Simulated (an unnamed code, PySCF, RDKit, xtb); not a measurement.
# BSiF5: which of the isomers drawn lies lowest?, part 2 of 2

The sample is small against all isomers, and the most stable one of this formula need not be in it.

xtb, the unnamed code and PySCF; isolated molecules. The steps go on from the part before.

### Step 13. Frequencies after a tight-binding relaxation (GFN2-xTB)

Input file start.xyz:

```xyz
7
c683b
B     -0.791844     0.051493    -1.364859
F     -1.845186    -0.218667    -2.098809
F      0.158876     0.785312    -1.894729
F     -0.516219     0.582427     1.567121
F      0.695562    -1.531671     0.694079
F     -1.879990    -1.529160     0.949997
Si    -0.621634    -0.632686     0.525923
```

The run is started by

```
xtb start.xyz --gfn 2 --ohess tight
```

The log of the run, cut to the lines that bear on the results:

```text
* xtb version 6.7.1
[...]
          :  # basis functions                  34          :
[...]
          :  # electrons                        42          :
[...]
          :  Hamiltonian                  GFN2-xTB          :
[...]
          :  net charge                          0          :
          :  unpaired electrons                  0          :
[...]
   *** convergence criteria satisfied after 13 iterations ***
[...]
   *** GEOMETRY OPTIMIZATION CONVERGED AFTER 6 ITERATIONS ***
[...]
   *** convergence criteria satisfied after 3 iterations ***
[...]
         ::                     SUMMARY                     ::
         :::::::::::::::::::::::::::::::::::::::::::::::::::::
         :: total energy             -26.898301018803 Eh    ::
         :: gradient norm              0.000436899135 Eh/a0 ::
         :: HOMO-LUMO gap              4.476341795913 eV    ::
         ::.................................................::
         :: SCC energy               -26.980174914766 Eh    ::
         :: -> isotropic ES            0.089873095726 Eh    ::
         :: -> anisotropic ES          0.000538848257 Eh    ::
         :: -> anisotropic XC         -0.009217610777 Eh    ::
         :: -> dispersion             -0.003721318513 Eh    ::
         :: repulsion energy           0.081873895963 Eh    ::
         :: add. restraining           0.000000000000 Eh    ::
         :: total charge               0.000000000000 e     ::
         :::::::::::::::::::::::::::::::::::::::::::::::::::::
[...]
        21        2.0000           -0.4792051             -13.0398 (HOMO)
        22                         -0.3147027              -8.5635 (LUMO)
[...]
     #   Z          covCN         q      C6AA      α(0)
     1   5 B        2.382     0.456    19.912     8.329
     2   9 F        0.724    -0.230    11.561     4.015
     3   9 F        0.724    -0.231    11.567     4.016
     4   9 F        0.705    -0.222    11.479     4.001
     5   9 F        0.705    -0.222    11.481     4.001
     6   9 F        0.705    -0.222    11.481     4.001
     7  14 Si       3.055     0.672   156.308    27.120
[...]
          | TOTAL ENERGY              -26.898301018805 Eh   |
          | TOTAL ENTHALPY            -26.871387857960 Eh   |
          | TOTAL FREE ENERGY         -26.915153341348 Eh   |
          | GRADIENT NORM               0.000436944075 Eh/α |
[...]
```

### Step 14. Electronic excitations (TD-PBE0/def2-SVPD)

An in-house driver calls PySCF's response routines at TD-PBE0/def2-SVPD; it has no typed input.

The log of the run:

```text
coarse grid: 8144 points
cycle   1  E = -812.5162847452  dE =  7.385e-01  |g| = 9.392e-01  |ddm| = 4.318e+00
cycle   2  E = -812.3061086994  dE =  2.102e-01  |g| = 1.490e+00  |ddm| = 2.231e+00
cycle   3  E = -812.6704993780  dE = -3.644e-01  |g| = 2.962e-02  |ddm| = 1.189e+00
cycle   4  E = -812.6706462416  dE = -1.469e-04  |g| = 9.402e-03  |ddm| = 1.063e-01
cycle   5  E = -812.6706614740  dE = -1.523e-05  |g| = 3.022e-03  |ddm| = 2.525e-02
cycle   6  E = -812.6706628258  dE = -1.352e-06  |g| = 9.832e-04  |ddm| = 2.924e-03
final grid: 81160 points
cycle   7  E = -812.7690266535  dE = -3.747e-05  |g| = 2.134e-03  |ddm| = 5.371e-02
cycle   8  E = -812.7690262675  dE =  3.860e-07  |g| = 2.756e-03  |ddm| = 5.181e-03
cycle   9  E = -812.7690274905  dE = -1.223e-06  |g| = 3.181e-04  |ddm| = 2.327e-03
cycle  10  E = -812.7690275085  dE = -1.797e-08  |g| = 8.896e-05  |ddm| = 6.658e-04
cycle  11  E = -812.7690275098  dE = -1.341e-09  |g| = 3.572e-05  |ddm| = 1.395e-04
cycle  12  E = -812.7690275100  dE = -1.992e-10  |g| = 7.644e-06  |ddm| = 3.211e-05
converged SCF energy = -812.7690275100

Static polarisability (au): isotropic 36.470, principal 33.169 36.878 39.363

Singlet excitations
state   eV       nm        f      main configurations
  1   6.9652    178.0   0.05914   H->L 0.98
  2   8.9267    138.9   0.00002   H-4->L 0.60, H-2->L 0.39
  3   9.0387    137.2   0.00177   H-1->L 0.96
  4   9.4218    131.6   0.00028   H-2->L 0.60, H-4->L 0.39
  5   9.4528    131.2   0.04315   H->L+2 0.32, H->L+1 0.29, H-3->L 0.26
  6   9.4942    130.6   0.03090   H-3->L 0.69, H->L+1 0.20
  7   9.7046    127.8   0.00231   H->L+2 0.51, H->L+1 0.43
  8   9.9773    124.3   0.28358   H->L+3 0.94

Triplet excitations (Tamm-Dancoff, eV): 5.4961 8.2737 8.7108
```

The roots found:

```
excited state  energy (eV)  strength
            1        6.965    0.0591
            2        8.927    0.0000
            3        9.039    0.0018
            4        9.422    0.0003
            5        9.453    0.0432
            6        9.494    0.0309
            7        9.705    0.0023
            8        9.977    0.2836
```

### Step 15. NMR shieldings (GIAO PBE0/pcSseg-1)

An in-house driver calls PySCF's response routines at GIAO PBE0/pcSseg-1; it has no typed input.

The log of the run:

```text
coarse grid: 8144 points
cycle   1  E = -812.9536367273  dE =  7.741e-01  |g| = 1.030e+00  |ddm| = 2.551e+00
cycle   2  E = -812.7339945226  dE =  2.196e-01  |g| = 1.616e+00  |ddm| = 1.390e+00
cycle   3  E = -813.1231184244  dE = -3.891e-01  |g| = 2.496e-02  |ddm| = 8.267e-01
cycle   4  E = -813.1232022206  dE = -8.380e-05  |g| = 1.165e-02  |ddm| = 3.063e-02
cycle   5  E = -813.1232193197  dE = -1.710e-05  |g| = 4.477e-03  |ddm| = 9.345e-03
cycle   6  E = -813.1232220416  dE = -2.722e-06  |g| = 8.533e-04  |ddm| = 2.296e-03
final grid: 81160 points
cycle   7  E = -813.1875728476  dE = -5.737e-05  |g| = 2.519e-03  |ddm| = 1.228e-02
cycle   8  E = -813.1875729784  dE = -1.308e-07  |g| = 2.213e-03  |ddm| = 2.402e-03
cycle   9  E = -813.1875735834  dE = -6.051e-07  |g| = 6.171e-04  |ddm| = 1.298e-03
cycle  10  E = -813.1875736402  dE = -5.676e-08  |g| = 8.254e-05  |ddm| = 3.538e-04
cycle  11  E = -813.1875736415  dE = -1.358e-09  |g| = 2.757e-05  |ddm| = 8.113e-05
cycle  12  E = -813.1875736416  dE = -7.185e-11  |g| = 1.384e-05  |ddm| = 1.738e-05
converged SCF energy = -813.1875736416

GIAO shielding tensors (ppm)
atom      isotropic    diamagn.    paramagn.     s11        s22        s33       span
  0 B       77.686     200.092    -122.407     68.248     78.287     86.523     18.275
  1 F      198.419     466.620    -268.201    -22.079    267.018    350.319    372.398
  2 F      199.116     468.938    -269.822    -19.867    269.084    348.130    367.997
  3 F      306.355     470.134    -163.778    241.479    280.338    397.249    155.770
  4 F      306.411     469.971    -163.560    241.391    280.465    397.376    155.985
  5 F      307.602     467.554    -159.952    239.671    283.428    399.706    160.035
  6 Si     414.139     876.381    -462.241    400.767    414.520    427.130     26.363
```

Isotropic shieldings, averaged over atoms that the bond graph makes equivalent (absolute, not shifts):

```
     atoms  shielding (ppm)
        B1             77.7
    F2, F3            198.8
F4, F5, F6            306.8
       Si7            414.1
```

### Step 16. The cation at the same geometry (PBE0/def2-SVPD)

Input file input.yaml:

```yaml
crystal:
  periodic: [false, false, false]
  atoms:
    - symbol: B
      position_ang: [-0.791844, 0.051493, -1.364859]
    - symbol: F
      position_ang: [-1.845186, -0.218667, -2.098809]
    - symbol: F
      position_ang: [0.158876, 0.785312, -1.894729]
    - symbol: F
      position_ang: [-0.516219, 0.582427, 1.567121]
    - symbol: F
      position_ang: [0.695562, -1.531671, 0.694079]
    - symbol: F
      position_ang: [-1.879990, -1.529160, 0.949997]
    - symbol: Si
      position_ang: [-0.621634, -0.632686, 0.525923]
basis:
  gaussian:
    orbitals: def2-SVPD
total_charge: 1
magnetization:
  spin_polarized: true
  initial_magnetization: 1
hamiltonian:
  xc: pbe0
```

The run is started by

```
dft run input.yaml --threads 2 --pin off --max-ram 5220MiB --events-out events.jsonl --progress --plain --runs-dir runs
```

The log of the run:

```text
Warning: RAYON_NUM_THREADS=2 ignored (pool sized by the plan → 2); use --threads N
[... 2 set-up lines as earlier in the session ...]
  parameter a = 0.25
  parameter kappa = 0.804
  parameter beta = 0.06672455060314922
  exchange = (1 - a)*pbe_x(kappa = kappa, mu = beta*pi^2/3) + a*exact_x
  correlation = pbe_c(beta = beta)
1329 factors; their error is unknown
mean field evaluation 1: about -22090.7338 eV, gradient 6.4e1 eV
mean field evaluation 2: about -22048.9175 eV, gradient 1.3e2 eV
mean field evaluation 4: about -22103.1659 eV, gradient 8.8e0 eV
mean field evaluation 8: about -22103.4080 eV, gradient 1.6e-1 eV
mean field evaluation 16: about -22103.5679 eV, gradient 5.5e-4 eV
mean field -22103.56793650 eV, -812.2911393297 hartree, gradient 2.6e-5 eV, S^2 0.754023; 0 other end points of the search recorded, 0 dependent functions left out
reference -22103.56798127 eV, -812.2911409752 hartree; 32, 31 occupied and 127, 128 virtual orbitals, 1329 factors
Total energy: -22103.56798127 eV, -812.2911409752 hartree
```

Run time: 4.8 s. Hardware: 2 threads of Intel Xeon Platinum 8488C (Sapphire Rapids), shared host; peak memory 0.56 GiB.

Difference from the parent: 13.00 eV.

### Step 17. The anion at the same geometry (PBE0/def2-SVPD)

input.yaml: that of step 16 with these lines changed.

```diff
@@ -1 +1,4 @@
+basis:
+  gaussian:
+    orbitals: def2-SVPD
 crystal:
@@ -17,6 +20,3 @@
       position_ang: [-0.621634, -0.632686, 0.525923]
-basis:
-  gaussian:
-    orbitals: def2-SVPD
-total_charge: 1
+total_charge: -1
 magnetization:
@@ -26 +26,3 @@
   xc: pbe0
+scf:
+  lower_state_search: "off"
```

The run is started by

```
dft run input.yaml --threads 2 --pin off --max-ram 5220MiB --events-out events.jsonl --progress --plain --runs-dir runs
```

The log of the run, cut to the lines that bear on the results:

```text
Warning: RAYON_NUM_THREADS=2 ignored (pool sized by the plan → 2); use --threads N
[... 2 set-up lines as earlier in the session ...]
[...]
1329 factors; their error is unknown
[...]
mean field -22116.62290937 eV, -812.7709007340 hartree, gradient 1.6e-6 eV, S^2 0.753560; 0 other end points of the search recorded, 0 dependent functions left out
reference -22116.62294769 eV, -812.7709021423 hartree; 33, 32 occupied and 126, 127 virtual orbitals, 1329 factors
Total energy: -22116.62294769 eV, -812.7709021423 hartree
Checks for a lower state left out: stability, starts, cluster_reference, orbital_swaps, neighbouring_geometries, increment
```

Wall time 3.6 s (2 threads of Intel Xeon Platinum 8488C (Sapphire Rapids), shared host); peak memory 0.49 GiB.

Parent less the species with the added electron: 0.05 eV.

### Step 18. The triplet at the same geometry (PBE0/def2-SVPD)

Input file input.yaml:

```yaml
crystal:
  periodic: [false, false, false]
  atoms:
    - {symbol: B, position_ang: [-0.791844, 0.051493, -1.364859]}
    - {symbol: F, position_ang: [-1.845186, -0.218667, -2.098809]}
    - {symbol: F, position_ang: [0.158876, 0.785312, -1.894729]}
    - {symbol: F, position_ang: [-0.516219, 0.582427, 1.567121]}
    - {symbol: F, position_ang: [0.695562, -1.531671, 0.694079]}
    - {symbol: F, position_ang: [-1.879990, -1.529160, 0.949997]}
    - {symbol: Si, position_ang: [-0.621634, -0.632686, 0.525923]}
basis:
  gaussian:
    orbitals: def2-SVPD
magnetization:
  spin_polarized: true
  initial_magnetization: 2
hamiltonian:
  xc: pbe0
```

The run is started by

```
dft run input.yaml --threads 2 --pin off --max-ram 5220MiB --events-out events.jsonl --progress --plain --runs-dir runs
```

The log of the run, cut to the lines that bear on the results:

```text
Warning: RAYON_NUM_THREADS=2 ignored (pool sized by the plan → 2); use --threads N
[... 7 set-up lines as earlier in the session ...]
1329 factors; their error is unknown
mean field evaluation 1: about -22106.0086 eV, gradient 4.0e1 eV
mean field evaluation 2: about -22098.7397 eV, gradient 6.3e1 eV
mean field evaluation 4: about -22110.8379 eV, gradient 1.4e0 eV
mean field evaluation 8: about -22110.8505 eV, gradient 6.8e-2 eV
mean field evaluation 16: about -22111.0128 eV, gradient 2.8e-4 eV
mean field -22111.01277805 eV, -812.5647322105 hartree, gradient 3.9e-5 eV, S^2 2.002955; 0 other end points of the search recorded, 0 dependent functions left out
reference -22111.01281967 eV, -812.5647337400 hartree; 33, 31 occupied and 126, 128 virtual orbitals, 1329 factors
Total energy: -22111.01281967 eV, -812.5647337400 hartree
```

It took 4.8 s on 2 threads of Intel Xeon Platinum 8488C (Sapphire Rapids), shared host; peak memory 0.56 GiB.

It lies 5.56 eV above the singlet.

### Step 19. What came out

This closing draws on all 2 parts.

| quantity | value |
| --- | --- |
| lowest structure found | FB(F)[Si](F)(F)F, singlet, Cs |
| funnel | 2 starts, 1 minima at GFN2-xTB, 2 screening runs, 2 relaxed, 1 ranked |
| harmonic wavenumbers, lowest and highest (PBE0-D4/def2-SVP) | 2i and 1447 cm⁻¹ |
| rotational constants, same geometry | 0.09611, 0.04951, 0.04338 cm⁻¹ |
| dipole moment (PBE0/def2-SVPD) | 1.06 D |
| HOMO energy (PBE0/def2-SVPD) | -10.54 eV |
| LUMO energy (PBE0/def2-SVPD) | -2.18 eV |
| HOMO–LUMO gap (PBE0/def2-SVPD) | 8.36 eV |
| lowest excitation (TD-PBE0/def2-SVPD) | 6.97 eV (f = 0.059) |
| strongest of the states computed, same level | 9.98 eV (f = 0.284) |
| lowest triplet excitation, same level, Tamm-Dancoff | 5.50 eV |
| vertical ionisation energy | 13.00 eV |
| vertical electron affinity | 0.05 eV |
| vertical triplet less singlet | +5.56 eV |

The lowest structure found is `FB(F)[Si](F)(F)F`. The search is not exhaustive (a finite list of starts, one conformer a finalist), so a lower isomer can't be ruled out. Only 1 drawn pattern was tried, so whole families of isomers are missing, and the result ranks this sample alone.
